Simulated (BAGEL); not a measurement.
# PBE0/6-31G(d) (density fitting with qzvpp-jkfit, spherical functions) run of Si2H5OF (SMILES O[SiH](F)[SiH3])

What is the energy change on altering one bond length of Si2H5OF at PBE0/6-31G* (density fitting with qzvpp-jkfit, spherical functions)? 

The calculation is run with BAGEL 1.2.2.

5 further runs of the same task are left out: 2 that didn't finish, 3 set aside as unsound or not needed. Runs told in other sessions of the task aren't counted.

## 1. The molecule

The species is Si2H5OF (9 atoms), meant as a singlet with charge 0. SMILES: `O[SiH](F)[SiH3]`. The coordinates come from a PBE0-D4/def2-TZVP relaxation. This is one conformer, not always the lowest.

Bond lengths: O1–Si2 1.636 Å, Si2–F3 1.603 Å, Si2–Si4 2.339 Å, O1–H5 0.959 Å, Si2–H6 1.488 Å, Si4–H7 1.487 Å, Si4–H8 1.487 Å, Si4–H9 1.486 Å. Some angles: O1–Si2–F3 110.2°, O1–Si2–Si4 106.9°, F3–Si2–Si4 109.3°, O1–Si2–H6 110.6°, F3–Si2–H6 105.0°, Si4–Si2–H6 114.9°, Si2–O1–H5 118.9°, Si2–Si4–H7 109.6°, Si2–Si4–H8 109.5°, Si2–Si4–H9 110.3°.

## 2. The energy at PBE0/6-31G(d) (density fitting with qzvpp-jkfit, spherical functions)

Contents of job.json:

```json
{ "bagel" : [

{
  "title" : "molecule",
  "basis" : "6-31gs.json",
  "df_basis" : "qzvpp-jkfit",
  "angstrom" : true,
  "geometry" : [
    { "atom" : "O", "xyz" : [   -0.392500,   -0.610800,    1.768100 ] },
    { "atom" : "Si", "xyz" : [   -0.831500,   -0.160600,    0.257700 ] },
    { "atom" : "F", "xyz" : [   -1.775600,    1.133800,    0.319400 ] },
    { "atom" : "Si", "xyz" : [    1.135000,    0.371100,   -0.891700 ] },
    { "atom" : "H", "xyz" : [   -1.050500,   -1.005600,    2.343000 ] },
    { "atom" : "H", "xyz" : [   -1.664600,   -1.215400,   -0.380600 ] },
    { "atom" : "H", "xyz" : [    0.798700,    0.860600,   -2.255200 ] },
    { "atom" : "H", "xyz" : [    1.981700,   -0.845200,   -1.013900 ] },
    { "atom" : "H", "xyz" : [    1.887800,    1.425600,   -0.163800 ] }
  ]
},
{
  "title" : "ks",
  "xc_func" : "pbe0"
},
{
  "title" : "print",
  "file" : "orbitals.molden",
  "orbitals" : true
}

]}
```

The basis set 6-31G* is read from a file made from the Basis Set Exchange's data (not shown).

Launch:

```
$ BAGEL_NUM_THREADS=1 BAGEL job.json > job.out
```

Standard output:

```text
* using 1 threads per process

  ===============================================================
  ===============================================================

  *** Geometry ***

  { "atom" : "O", "xyz" : [     -0.741718,     -1.154245,      3.341225 ] },
  { "atom" : "Si", "xyz" : [     -1.571307,     -0.303490,      0.486982 ] },
  { "atom" : "F", "xyz" : [     -3.355398,      2.142571,      0.603579 ] },
  { "atom" : "Si", "xyz" : [      2.144839,      0.701277,     -1.685069 ] },
  { "atom" : "H", "xyz" : [     -1.985157,     -1.900309,      4.427628 ] },
  { "atom" : "H", "xyz" : [     -3.145638,     -2.296773,     -0.719230 ] },
  { "atom" : "H", "xyz" : [      1.509324,      1.626298,     -4.261710 ] },
  { "atom" : "H", "xyz" : [      3.744870,     -1.597197,     -1.915993 ] },
  { "atom" : "H", "xyz" : [      3.567425,      2.693994,     -0.309537 ] },

  Number of auxiliary basis functions:      500

  Since a DF basis is specified, we compute 2- and 3-index integrals:
    o Being stored without compression. Storage requirement is 0.022 GB

  Number of basis functions:       74
  Number of electrons      :       50

    * METHOD: MOLECULE                             0.22

  *** Kohn-Sham DFT ***

    * Removing 15499 points whose weight is below 1.00e-10
    * Grid points: 118655

  === Nuclear Repulsion ===
   227.8364539957

       - DIIS with orbital gradients will be used.

  === KS iteration (pbe0 / 6-31gs.json) ===
      0       -726.34563700          0.13091858           0.27
      1       -677.19430326          0.10814472           0.27
      2       -590.01820551          0.20731673           0.27
      3       -730.33164963          0.14232612           0.27
      4       -733.86907361          0.13337610           0.28
      5       -734.51495617          0.13301344           0.27
      6       -734.45260693          0.13288175           0.29
      7       -662.89379539          0.11395390           0.27
      8       -735.04717713          0.11899213           0.26
      9       -738.51257311          0.11025978           0.26
     10       -738.37060564          0.11289276           0.27
     11       -738.51337652          0.11280384           0.27
     12       -739.70863619          0.10680324           0.28
     13       -661.93106744          0.11588610           0.27
     14       -741.00697394          0.10555199           0.27
     15       -740.81419876          0.10747251           0.27
     16       -740.61490797          0.10690909           0.27
     17       -740.89903026          0.09929051           0.27
     18       -744.94776379          0.08671871           0.28
     19       -662.67387981          0.11942670           0.27
     20       -743.03651080          0.10462977           0.28
     21       -742.03515248          0.10275336           0.28
     22       -742.58843003          0.10071804           0.28
     23       -741.82059999          0.10525033           0.27
     24       -740.03881092          0.10565083           0.28
     25       -662.53425962          0.11684433           0.28
     26       -740.95854672          0.10456204           0.27
     27       -740.82938470          0.10365629           0.27
     28       -740.00849293          0.10637933           0.27
     29       -740.43855727          0.10392482           0.27
     30       -740.94966304          0.10652424           0.27
     31       -663.07927877          0.12319675           0.27
     32       -742.26617880          0.10366853           0.27
     33       -742.39155423          0.10198328           0.27
     34       -741.35073338          0.10387126           0.27
     35       -742.55967022          0.09706297           0.27
     36       -743.42636513          0.09366222           0.28
     37       -662.90922790          0.12224108           0.27
     38       -742.02658866          0.10069574           0.27
     39       -742.03386640          0.10060324           0.27
     40       -743.15667518          0.10002440           0.27
     41       -743.24275302          0.09946560           0.27
     42       -741.16662890          0.10087454           0.27
     43       -662.54966152          0.12009236           0.27
     44       -741.16820179          0.10118923           0.27
     45       -741.08349659          0.10166666           0.28
     46       -741.10302429          0.10166177           0.27
     47       -741.40824463          0.09987782           0.27
     48       -742.13189724          0.09707165           0.28
     49       -663.85701618          0.12648116           0.28
     50       -744.05835965          0.10463129           0.27
     51       -746.34793632          0.11313537           0.28
     52       -743.09978890          0.09548286           0.27
     53       -743.65435375          0.09019109           0.27
     54       -745.16373090          0.09468134           0.28
     55       -662.90694084          0.12130946           0.28
     56       -742.72817447          0.09969164           0.27
     57       -752.11388956          0.07903615           0.27
     58       -744.34458444          0.09454002           0.27
     59       -742.75603493          0.09551584           0.27
     60       -743.51858498          0.09199037           0.28
     61       -676.44054817          0.27326791           0.28
     62       -725.44976739          0.14001456           0.28
     63       -756.20161891          0.03063366           0.28
     64       -756.35579943          0.02879473           0.27
     65       -756.67321183          0.00441726           0.27
     66       -756.67827353          0.00244634           0.28
     67       -756.68061492          0.00040535           0.28
     68       -756.68069306          0.00003941           0.28
     69       -756.68069381          0.00000942           0.28
     70       -756.68069389          0.00000285           0.28
     71       -756.68069389          0.00000149           0.27
     72       -756.68069389          0.00000066           0.28
     73       -756.68069389          0.00000014           0.27
     74       -756.68069389          0.00000007           0.28
     75       -756.68069389          0.00000001           0.28
    * SCF iteration converged.

    * Permanent dipole moment:
           (    0.197560,     0.567896,    -0.172582) a.u.

    * METHOD: KS                                  21.26

    * METHOD: PRINT                                0.01

  ===============================================================
```

It took 22 s on 1 thread of Arm Neoverse V2, shared host; peak memory 0.44 GiB.

## 3. The distorted shape at the same level

Contents of job.json:

```json
{ "bagel" : [

{
  "title" : "molecule",
  "basis" : "6-31gs.json",
  "df_basis" : "qzvpp-jkfit",
  "angstrom" : true,
  "geometry" : [
    { "atom" : "O", "xyz" : [      -0.505408,      -0.768958,       1.658927 ] },
    { "atom" : "Si", "xyz" : [      -0.944408,      -0.318758,       0.148527 ] },
    { "atom" : "F", "xyz" : [      -1.888508,       0.975642,       0.210227 ] },
    { "atom" : "Si", "xyz" : [       1.022092,       0.212942,      -1.000873 ] },
    { "atom" : "H", "xyz" : [      -1.163408,      -1.163758,       2.233827 ] },
    { "atom" : "H", "xyz" : [      -1.777508,      -1.373558,      -0.489773 ] },
    { "atom" : "H", "xyz" : [       0.685792,       0.702442,      -2.364373 ] },
    { "atom" : "H", "xyz" : [       1.868792,      -1.003358,      -1.123073 ] },
    { "atom" : "H", "xyz" : [       1.887800,       1.425600,      -0.163800 ] }
  ]
},

{ "title" : "ks", "xc_func" : "pbe0" },

{ "title" : "print", "file" : "orbitals.molden", "orbitals" : true }

]}
```

The basis set 6-31G* is read from a file made from the Basis Set Exchange's data (not shown).

Launch:

```
$ BAGEL_NUM_THREADS=1 BAGEL job.json > job.out
```

Standard output:

```text
* using 1 threads per process

  ===============================================================
  ===============================================================

  *** Geometry ***

  { "atom" : "O", "xyz" : [     -0.955083,     -1.453120,      3.134918 ] },
  { "atom" : "Si", "xyz" : [     -1.784672,     -0.602365,      0.280675 ] },
  { "atom" : "F", "xyz" : [     -3.568763,      1.843696,      0.397271 ] },
  { "atom" : "Si", "xyz" : [      1.931474,      0.402402,     -1.891376 ] },
  { "atom" : "H", "xyz" : [     -2.198522,     -2.199184,      4.221321 ] },
  { "atom" : "H", "xyz" : [     -3.359003,     -2.595648,     -0.925537 ] },
  { "atom" : "H", "xyz" : [      1.295959,      1.327423,     -4.468017 ] },
  { "atom" : "H", "xyz" : [      3.531505,     -1.896072,     -2.122300 ] },
  { "atom" : "H", "xyz" : [      3.567425,      2.693994,     -0.309537 ] },

  Number of auxiliary basis functions:      500

  Since a DF basis is specified, we compute 2- and 3-index integrals:
    o Being stored without compression. Storage requirement is 0.022 GB

  Number of basis functions:       74
  Number of electrons      :       50

    * METHOD: MOLECULE                             0.22

  *** Kohn-Sham DFT ***

    * Removing 15331 points whose weight is below 1.00e-10
    * Grid points: 118823

  === Nuclear Repulsion ===
   226.9606169806

       - DIIS with orbital gradients will be used.

  === KS iteration (pbe0 / 6-31gs.json) ===
      0       -726.38476858          0.13150842           0.27
      1       -676.78576490          0.10838876           0.27
      2       -590.51620308          0.20725863           0.27
      3       -730.52445451          0.14210924           0.26
      4       -734.09585017          0.13304604           0.26
      5       -734.74698683          0.13267519           0.26
      6       -734.68677145          0.13252861           0.26
      7       -663.15781098          0.11561274           0.26
      8       -735.62023997          0.11757044           0.26
      9       -739.24553374          0.10828903           0.26
     10       -739.13882144          0.11087954           0.26
     11       -739.30228342          0.11069930           0.26
     12       -740.47361408          0.10426476           0.26
     13       -662.20800133          0.11668480           0.26
     14       -741.56924772          0.10313560           0.26
     15       -741.82352051          0.10414238           0.26
     16       -741.03761871          0.10631007           0.26
     17       -740.63451408          0.10204808           0.26
     18       -741.24855336          0.09959854           0.26
     19       -662.72522780          0.11531678           0.26
     20       -741.39111324          0.10646144           0.26
     21       -741.01403453          0.10888006           0.27
     22       -741.31455928          0.10748215           0.26
     23       -741.13468325          0.10308634           0.26
     24       -743.37061988          0.09253935           0.26
     25       -663.07723303          0.12477251           0.26
     26       -749.18975752          0.08792222           0.26
     27       -743.65498893          0.09638942           0.26
     28       -744.23734275          0.09394992           0.25
     29       -744.51482781          0.09115752           0.25
     30       -744.04858273          0.09852722           0.26
     31       -667.59068554          0.17024291           0.26
     32       -756.22331824          0.03280337           0.26
     33       -756.42654966          0.02423478           0.26
     34       -756.65902521          0.00460912           0.26
     35       -756.66847265          0.00069637           0.25
     36       -756.66865295          0.00044408           0.25
     37       -756.66872740          0.00006929           0.25
     38       -756.66872930          0.00001408           0.26
     39       -756.66872940          0.00000300           0.26
     40       -756.66872940          0.00000096           0.26
     41       -756.66872940          0.00000039           0.26
     42       -756.66872940          0.00000008           0.27
     43       -756.66872940          0.00000003           0.26
     44       -756.66872940          0.00000001           0.26
    * SCF iteration converged.

    * Permanent dipole moment:
           (    0.275159,     0.662104,    -0.119693) a.u.

    * METHOD: KS                                  12.13

    * METHOD: PRINT                                0.01

  ===============================================================
```

Run time: 13 s. Hardware: 1 thread of Arm Neoverse V2, shared host; peak memory 0.44 GiB.

## 4. Summary of results

Level: PBE0/6-31G* (density fitting with qzvpp-jkfit, spherical functions).

| quantity | value |
| --- | --- |
| first shape: total energy | -756.68069 Eh |
| first shape: dipole moment | 1.59 D |
| first shape: HOMO energy | -8.17 eV |
| first shape: LUMO energy | 0.31 eV |
| first shape: HOMO–LUMO gap | 8.48 eV |
| distorted shape: total energy | -756.66873 Eh |
| distorted shape: dipole moment | 1.85 D |
| distorted shape: HOMO energy | -8.21 eV |
| distorted shape: LUMO energy | -0.02 eV |
| distorted shape: HOMO–LUMO gap | 8.19 eV |
| energy change with the Si4–H9 bond stretched from 1.486 to 1.709 Å | 0.326 eV |

In words: With the Si4–H9 bond stretched from 1.486 to 1.709 Å the energy rises by 0.33 eV (31.4 kJ/mol). The first shape isn't relaxed at this level, so the change isn't measured from a minimum.
